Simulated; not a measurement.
# Cr2B3: the cost of one run

Computed with an electronic-structure code (DFT PBE, scalar-relativistic, plane waves, PAW, unless a step's input says otherwise).

1 further run of the same task is left out (it didn't finish).

### 1 The system as given

Symmetry: Pn-3m, No. 224, cubic system. The conventional cell has a = 4.321 Å, b = 4.321 Å, c = 4.321 Å, α = 90.00°, β = 90.00°, γ = 90.00°. Cr (site symmetry -3m) is surrounded by 6 B at 1.87 Å. B (site symmetry -42m) is surrounded by 4 Cr at 1.87 Å.

As a file:

```
Cr B
1.0
     4.32051    0.00000    0.00000
     0.00000    4.32051    0.00000
     0.00000    0.00000    4.32051
Cr B
4 6
Direct
  0.25000 0.25000 0.25000
  0.25000 0.75000 0.75000
  0.75000 0.75000 0.25000
  0.75000 0.25000 0.75000
  0.50000 0.00000 0.00000
  0.50000 0.00000 0.50000
  0.00000 0.50000 0.00000
  0.50000 0.50000 0.00000
  0.00000 0.50000 0.50000
  0.00000 0.00000 0.50000
```

Recipe of the guess: species swapped into a database cell of Ag2O3 (Pn-3m, No. 224), with Cr on the Ag sites and B on the O sites. Its size is a rough estimate.

### 2 A first look at the guess

input.yaml

```yaml
crystal:
  lattice:
    - [4.32050943, 0.0, 0.0]
    - [0.0, 4.32050943, 0.0]
    - [0.0, 0.0, 4.32050943]
  atoms:
    - { symbol: Cr, position: [0.25, 0.25, 0.25], spin: 3.0 }
    - { symbol: Cr, position: [0.25, 0.75, 0.75], spin: 3.0 }
    - { symbol: Cr, position: [0.75, 0.75, 0.25], spin: 3.0 }
    - { symbol: Cr, position: [0.75, 0.25, 0.75], spin: 3.0 }
    - { symbol: B, position: [0.5, 0.0, 0.0] }
    - { symbol: B, position: [0.5, 0.0, 0.5] }
    - { symbol: B, position: [0.0, 0.5, 0.0] }
    - { symbol: B, position: [0.5, 0.5, 0.0] }
    - { symbol: B, position: [0.0, 0.5, 0.5] }
    - { symbol: B, position: [0.0, 0.0, 0.5] }
basis:
  ecutwfc: 420
kpoints:
  mp_grid: { grid: [4, 4, 4] }
hamiltonian:
  xc: pbe
scf:
  occupations: { method: gaussian, width: 0.1 }
  lower_state_search: "off"
output:
  forces: true
  stress: true
  eigenvalues: true
  populations: true
magnetization:
  spin_polarized: true
```

The run is started by

```
$ dft run input.yaml --threads 1 --pin off --max-ram 2560MiB --backend cpu --events-out ev --progress --plain --runs-dir out
```

Q: Estimate wall time and peak memory on 1 thread of Intel Xeon at 2.50GHz (Skylake/Cascade Lake), shared host.

About 18 s, with a peak of 0.41 GiB.
